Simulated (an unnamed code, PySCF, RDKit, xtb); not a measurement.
# Which structure has the formula C2FNa?, part 2 of 2

Only the formula C2FNa is given. Aim: find the structure of lowest free energy at 298.15 K, then its properties.

xtb, the unnamed code and PySCF; isolated molecules. Earlier steps stand in the parts before.

## Step 13: Frequencies after a tight-binding relaxation (GFN2-xTB)

The input, start.xyz:

```xyz
4
c054
C      0.000000     0.000000    -0.385570
C      0.000000     0.000000     0.841437
F      0.000000     0.000000     2.138269
Na     0.000000     0.000000    -2.594137
```

Launch:

```bash
$ xtb start.xyz --gfn 2 --ohess tight
```

The log of the run (excerpt; [...] marks lines left out):

```text
* xtb version 6.7.1
[...]
          :  # basis functions                  16          :
[...]
          :  # electrons                        16          :
[...]
          :  Hamiltonian                  GFN2-xTB          :
[...]
          :  net charge                          0          :
          :  unpaired electrons                  0          :
[...]
   *** convergence criteria satisfied after 14 iterations ***
[...]
   *** GEOMETRY OPTIMIZATION CONVERGED AFTER 5 ITERATIONS ***
[...]
   *** convergence criteria satisfied after 3 iterations ***
[...]
         ::                     SUMMARY                     ::
         :::::::::::::::::::::::::::::::::::::::::::::::::::::
         :: total energy              -9.130035567621 Eh    ::
         :: gradient norm              0.000042555424 Eh/a0 ::
         :: HOMO-LUMO gap              2.497087671723 eV    ::
         ::.................................................::
         :: SCC energy                -9.257306840081 Eh    ::
         :: -> isotropic ES            0.054867632127 Eh    ::
         :: -> anisotropic ES          0.007059815567 Eh    ::
         :: -> anisotropic XC         -0.000051768597 Eh    ::
         :: -> dispersion             -0.001267868380 Eh    ::
         :: repulsion energy           0.127271272460 Eh    ::
         :: add. restraining           0.000000000000 Eh    ::
         :: total charge               0.000000000000 e     ::
         :::::::::::::::::::::::::::::::::::::::::::::::::::::
[...]
         8        2.0000           -0.3384475              -9.2096 (HOMO)
         9                         -0.2466812              -6.7125 (LUMO)
[...]
     #   Z          covCN         q      C6AA      α(0)
     1   6          1.739    -0.366    43.108    10.621
     2   6          1.792     0.089    28.990     8.702
     3   9          0.784    -0.238    11.635     4.029
     4  11          0.785     0.515    83.755    30.553
[...]
molecular dipole:
                 x           y           z       tot (Debye)
 q only:       -0.000      -0.000      -3.034
   full:       -0.000      -0.000      -3.459       8.791
molecular quadrupole (traceless):
[...]
          | TOTAL ENERGY               -9.130035567620 Eh   |
          | TOTAL ENTHALPY             -9.113993595465 Eh   |
          | TOTAL FREE ENERGY          -9.146347213163 Eh   |
          | GRADIENT NORM               0.000042416224 Eh/α |
[...]
```

## Step 14: Electronic excitations (TD-PBE0/def2-SVPD)

An in-house driver calls PySCF's response routines at TD-PBE0/def2-SVPD; it has no typed input.

The log of the run:

```text
coarse grid: 4888 points
cycle   1  E = -337.6413752776  dE =  4.004e-01  |g| = 5.886e-01  |ddm| = 3.471e+00
cycle   2  E = -337.4116778623  dE =  2.297e-01  |g| = 1.039e+00  |ddm| = 2.231e+00
cycle   3  E = -337.7213801069  dE = -3.097e-01  |g| = 2.097e-01  |ddm| = 1.532e+00
cycle   4  E = -337.7321450347  dE = -1.076e-02  |g| = 3.739e-02  |ddm| = 3.784e-01
cycle   5  E = -337.7323801423  dE = -2.351e-04  |g| = 1.409e-02  |ddm| = 8.065e-02
cycle   6  E = -337.7324190301  dE = -3.889e-05  |g| = 4.428e-03  |ddm| = 2.012e-02
cycle   7  E = -337.7324234868  dE = -4.457e-06  |g| = 4.124e-04  |ddm| = 4.928e-03
final grid: 45336 points
cycle   8  E = -337.7678476057  dE = -6.454e-06  |g| = 2.445e-03  |ddm| = 3.414e-02
cycle   9  E = -337.7678467928  dE =  8.129e-07  |g| = 3.202e-03  |ddm| = 8.951e-03
cycle  10  E = -337.7678492315  dE = -2.439e-06  |g| = 5.397e-04  |ddm| = 4.086e-03
cycle  11  E = -337.7678492959  dE = -6.441e-08  |g| = 1.762e-04  |ddm| = 8.132e-04
cycle  12  E = -337.7678493027  dE = -6.787e-09  |g| = 6.464e-05  |ddm| = 2.044e-04
cycle  13  E = -337.7678493036  dE = -9.260e-10  |g| = 2.931e-06  |ddm| = 1.827e-04
converged SCF energy = -337.7678493036

Static polarisability (au): isotropic 38.067, principal 29.604 29.604 54.992

Singlet excitations
state   eV       nm        f      main configurations
  1   3.4074    363.9   0.00529   H-1->L 0.88, H->L 0.12
  2   3.4074    363.9   0.00529   H->L 0.88, H-1->L 0.12
  3   4.7886    258.9   0.07833   H-2->L 0.91
  4   4.9345    251.3   0.00000   H-1->L+2 0.49, H->L+1 0.49
  5   4.9345    251.3   0.00000   H-1->L+1 0.49, H->L+2 0.49
  6   4.9511    250.4   0.00000   H->L+1 0.38, H-1->L+2 0.38, H->L+2 0.10
  7   5.2494    236.2   0.14891   H->L+2 0.36, H-1->L+1 0.36, H->L+1 0.10
  8   5.4450    227.7   0.03673   H-1->L+3 0.80, H->L+3 0.11

Triplet excitations (Tamm-Dancoff, eV): 3.3369 3.3369 4.2645
```

The roots found:

```
excited state  energy (eV)  strength
            1        3.407    0.0053
            2        3.407    0.0053
            3        4.789    0.0783
            4        4.934    0.0000
            5        4.934    0.0000
            6        4.951    0.0000
            7        5.249    0.1489
            8        5.445    0.0367
```

## Step 15: NMR shieldings (GIAO PBE0/pcSseg-1)

An in-house driver calls PySCF's response routines at GIAO PBE0/pcSseg-1; it has no typed input.

The log of the run:

```text
coarse grid: 4888 points
cycle   1  E = -337.8082043197  dE =  4.161e-01  |g| = 6.075e-01  |ddm| = 1.947e+00
cycle   2  E = -337.5860271021  dE =  2.222e-01  |g| = 1.042e+00  |ddm| = 1.223e+00
cycle   3  E = -337.8877282531  dE = -3.017e-01  |g| = 2.333e-01  |ddm| = 9.281e-01
cycle   4  E = -337.9003709214  dE = -1.264e-02  |g| = 3.702e-02  |ddm| = 1.959e-01
cycle   5  E = -337.9005668566  dE = -1.959e-04  |g| = 1.485e-02  |ddm| = 2.707e-02
cycle   6  E = -337.9006080281  dE = -4.117e-05  |g| = 4.499e-03  |ddm| = 1.376e-02
cycle   7  E = -337.9006122782  dE = -4.250e-06  |g| = 4.242e-04  |ddm| = 3.547e-03
final grid: 45336 points
cycle   8  E = -337.9314783310  dE = -8.782e-06  |g| = 3.487e-03  |ddm| = 7.943e-03
cycle   9  E = -337.9314777980  dE =  5.330e-07  |g| = 3.650e-03  |ddm| = 5.613e-03
cycle  10  E = -337.9314802996  dE = -2.502e-06  |g| = 9.852e-04  |ddm| = 3.228e-03
cycle  11  E = -337.9314804935  dE = -1.939e-07  |g| = 2.598e-04  |ddm| = 7.188e-04
cycle  12  E = -337.9314805087  dE = -1.519e-08  |g| = 7.607e-05  |ddm| = 2.188e-04
cycle  13  E = -337.9314805097  dE = -1.012e-09  |g| = 1.509e-05  |ddm| = 6.126e-05
cycle  14  E = -337.9314805098  dE = -5.201e-11  |g| = 1.321e-06  |ddm| = 1.237e-05
converged SCF energy = -337.9314805098

GIAO shielding tensors (ppm)
atom      isotropic    diamagn.    paramagn.     s11        s22        s33       span
  0 C      156.957     267.658    -110.701     93.720     93.720    283.431    189.711
  1 C       69.861     260.825    -190.965    -39.360    -39.360    288.301    327.661
  2 F      371.651     474.349    -102.697    312.469    312.469    490.016    177.547
  3 Na     560.152     629.045     -68.893    525.058    525.058    630.340    105.282
```

Isotropic shieldings, averaged over atoms that the bond graph makes equivalent (absolute, not shifts):

```
atoms  shielding (ppm)
   C1            157.0
   C2             69.9
   F3            371.7
  Na4            560.2
```

## Step 16: The cation at the same geometry (PBE0/def2-TZVPD)

The input, input.yaml:

```yaml
crystal:
  periodic: [false, false, false]
  atoms:
    - {symbol: C, position_ang: [0.000000, 0.000000, -0.385570]}
    - {symbol: C, position_ang: [0.000000, 0.000000, 0.841437]}
    - {symbol: F, position_ang: [0.000000, 0.000000, 2.138269]}
    - {symbol: Na, position_ang: [0.000000, 0.000000, -2.594137]}
basis:
  gaussian: {orbitals: def2-TZVPD}
hamiltonian: {xc: {name: PBE0}}
magnetization: {spin_polarized: true, initial_magnetization: 1}
total_charge: 1
```

Launch:

```bash
$ dft run input.yaml --threads 2 --pin off --max-ram 4350MiB --events-out events.jsonl --progress --plain --runs-dir runs
```

The log of the run:

```text
Warning: RAYON_NUM_THREADS=2 ignored (pool sized by the plan → 2); use --threads N
[... 2 set-up lines as earlier in the session ...]
  parameter a = 0.25
  parameter kappa = 0.804
  parameter beta = 0.06672455060314922
  exchange = (1 - a)*pbe_x(kappa = kappa, mu = beta*pi^2/3) + a*exact_x
  correlation = pbe_c(beta = beta)
875 factors; their error is unknown
mean field evaluation 1: about -9183.9746 eV, gradient 4.3e1 eV
mean field evaluation 2: about -9182.2480 eV, gradient 5.2e1 eV
mean field evaluation 4: about -9189.8442 eV, gradient 1.9e0 eV
mean field evaluation 8: about -9189.8614 eV, gradient 1.4e-1 eV
mean field evaluation 16: about -9189.9022 eV, gradient 3.7e-4 eV
mean field -9189.90222348 eV, -337.7226775734 hartree, gradient 2.9e-5 eV, S^2 0.752711; 1 other end points of the search recorded, 0 dependent functions left out
reference -9189.90225374 eV, -337.7226786856 hartree; 16, 15 occupied and 133, 134 virtual orbitals, 875 factors
Total energy: -9189.90225374 eV, -337.7226786856 hartree
```

Wall time 5.1 s (2 threads of Arm Neoverse V1, shared host).

Difference from the parent: 8.24 eV.

## Step 17: The anion at the same geometry (PBE0/def2-TZVPD)

Edit input.yaml of step 16 so:

```diff
@@ -9,4 +9,5 @@
   gaussian: {orbitals: def2-TZVPD}
+scf: {lower_state_search: off}
 hamiltonian: {xc: {name: PBE0}}
 magnetization: {spin_polarized: true, initial_magnetization: 1}
-total_charge: 1
+total_charge: -1
```

Launch:

```bash
$ dft run input.yaml --threads 2 --pin off --max-ram 4350MiB --events-out events.jsonl --progress --plain --runs-dir runs
```

The log of the run (excerpt; [...] marks lines left out):

```text
Warning: RAYON_NUM_THREADS=2 ignored (pool sized by the plan → 2); use --threads N
[... 2 set-up lines as earlier in the session ...]
[...]
875 factors; their error is unknown
[...]
mean field -9198.76717708 eV, -338.0484586094 hartree, gradient 4.7e-6 eV, S^2 0.750100; 0 other end points of the search recorded, 0 dependent functions left out
reference -9198.76725770 eV, -338.0484615721 hartree; 17, 16 occupied and 132, 133 virtual orbitals, 875 factors
Total energy: -9198.76725770 eV, -338.0484615721 hartree
Checks for a lower state left out: stability, starts, cluster_reference, orbital_swaps, neighbouring_geometries, increment
```

Wall time 2.5 s (2 threads of Arm Neoverse V1, shared host).

Parent less the species with the added electron: 0.63 eV.

## Step 18: The triplet at the same geometry (PBE0/def2-TZVPD)

Edit input.yaml of step 17 so:

```diff
@@ -8,6 +8,8 @@
 basis:
-  gaussian: {orbitals: def2-TZVPD}
-scf: {lower_state_search: off}
-hamiltonian: {xc: {name: PBE0}}
-magnetization: {spin_polarized: true, initial_magnetization: 1}
-total_charge: -1
+  gaussian:
+    orbitals: def2-TZVPD
+magnetization:
+  spin_polarized: true
+  initial_magnetization: 2
+hamiltonian:
+  xc: pbe0
```

Launch:

```bash
$ dft run input.yaml --threads 2 --pin off --max-ram 4350MiB --events-out events.jsonl --progress --plain --runs-dir runs
```

The log of the run (excerpt; [...] marks lines left out):

```text
Warning: RAYON_NUM_THREADS=2 ignored (pool sized by the plan → 2); use --threads N
[... 2 set-up lines as earlier in the session ...]
[...]
875 factors; their error is unknown
[...]
mean field -9194.03382938 eV, -337.8745112898 hartree, gradient 1.6e-5 eV, S^2 2.003125; 10 other end points of the search recorded, 0 dependent functions left out
reference -9194.03387000 eV, -337.8745127824 hartree; 17, 15 occupied and 132, 134 virtual orbitals, 875 factors
Total energy: -9194.03387000 eV, -337.8745127824 hartree
```

It took 35 s on 2 threads of Arm Neoverse V1, shared host.

It lies 4.10 eV above the singlet.

## Step 19: Stability of the closed-shell solution (PBE0/def2-SVP)

The input, input.py:

```python
from pyscf import gto, dft

molecule = gto.Mole()
molecule.atom = [
    ('C', (0.000000, 0.000000, -0.385570)),
    ('C', (0.000000, 0.000000, 0.841437)),
    ('F', (0.000000, 0.000000, 2.138269)),
    ('Na', (0.000000, 0.000000, -2.594137)),
]
molecule.spin = 0
molecule.basis = 'def2-svp'
molecule.max_memory = 3100
molecule.charge = 0
molecule.verbose = 3
molecule.build()

mf = dft.RKS(molecule)
mf.xc = 'pbe0'
mf = mf.density_fit(auxbasis='def2-universal-jkfit')
mf.max_cycle = 100
mf.grids.level = 3
mf.kernel()
if not mf.converged:
    mf = mf.newton().run(mf.mo_coeff, mf.mo_occ)

e_tot = mf.e_tot
print(f'total energy: {e_tot:.8f} hartree')
mo_i, mo_e, stable_i, stable_e = mf.stability(internal=True, external=True, return_status=True)
print('stable: internal', stable_i, 'external', stable_e)
```

Launch:

```bash
$ OMP_NUM_THREADS=2 python input.py
```

The log of the run:

```text
converged SCF energy = -337.756405207722
total energy: -337.75640521 hartree
<class 'pyscf.df.df_jk.DFRKS'> wavefunction is stable in the internal stability analysis
<class 'pyscf.df.df_jk.DFRKS'> wavefunction is stable in the real -> complex stability analysis
<class 'pyscf.df.df_jk.DFRKS'> wavefunction is stable in the RHF/RKS -> UHF/UKS stability analysis
stable: internal True external True
```

## Step 20: What came out

What follows sums up all 2 parts.

| quantity | value |
| --- | --- |
| lowest structure found | FC#[C][Na], singlet, C∞v |
| next finalist | [C]1[C][Na][F]1 ‡, triplet, 61.4 kcal/mol higher in G |
| share at equilibrium, among the finalists | 100.0 % |
| funnel | 21 starts, 2 minima at GFN2-xTB, 3 screening runs, 3 relaxed, 3 ranked |
| harmonic wavenumbers, lowest and highest (r2SCAN-D4/def2-TZVP) | 79 and 2175 cm⁻¹ |
| rotational constants, same geometry | 0.06768 cm⁻¹ |
| dipole moment (PBE0/def2-TZVPD) | 8.34 D |
| HOMO energy (PBE0/def2-TZVPD) | -5.77 eV |
| LUMO energy (PBE0/def2-TZVPD) | -1.47 eV |
| HOMO–LUMO gap (PBE0/def2-TZVPD) | 4.31 eV |
| lowest excitation (TD-PBE0/def2-SVPD) | 3.41 eV (f = 0.005) |
| lowest triplet excitation, same level, Tamm-Dancoff | 3.34 eV |
| vertical ionisation energy | 8.24 eV |
| vertical electron affinity | 0.63 eV |
| vertical triplet less singlet | +4.10 eV |

The search ends on `FC#[C][Na]`. The margin of 61.4 kcal/mol over the next finalist is beyond the usual error of the last level; it says nothing of structures that weren't ranked. r2SCAN-D4/def2-TZVP, HF/def2-TZVPP and MP2/def2-TZVPP already put its bonding pattern lowest among the structures in one piece. The search is not exhaustive (a finite list of starts, one conformer a finalist), so a lower isomer can't be ruled out. Bonds to the alkali or alkaline-earth atom are largely ionic, and its place along soft bends is ill-defined. The lowest isomer need not be the one that is made and kept in a bottle, which depends on barriers.

‡ marks the bonded skeleton alone, with all bonds drawn single: no Lewis structure was assigned that passes a check against the bond lengths.
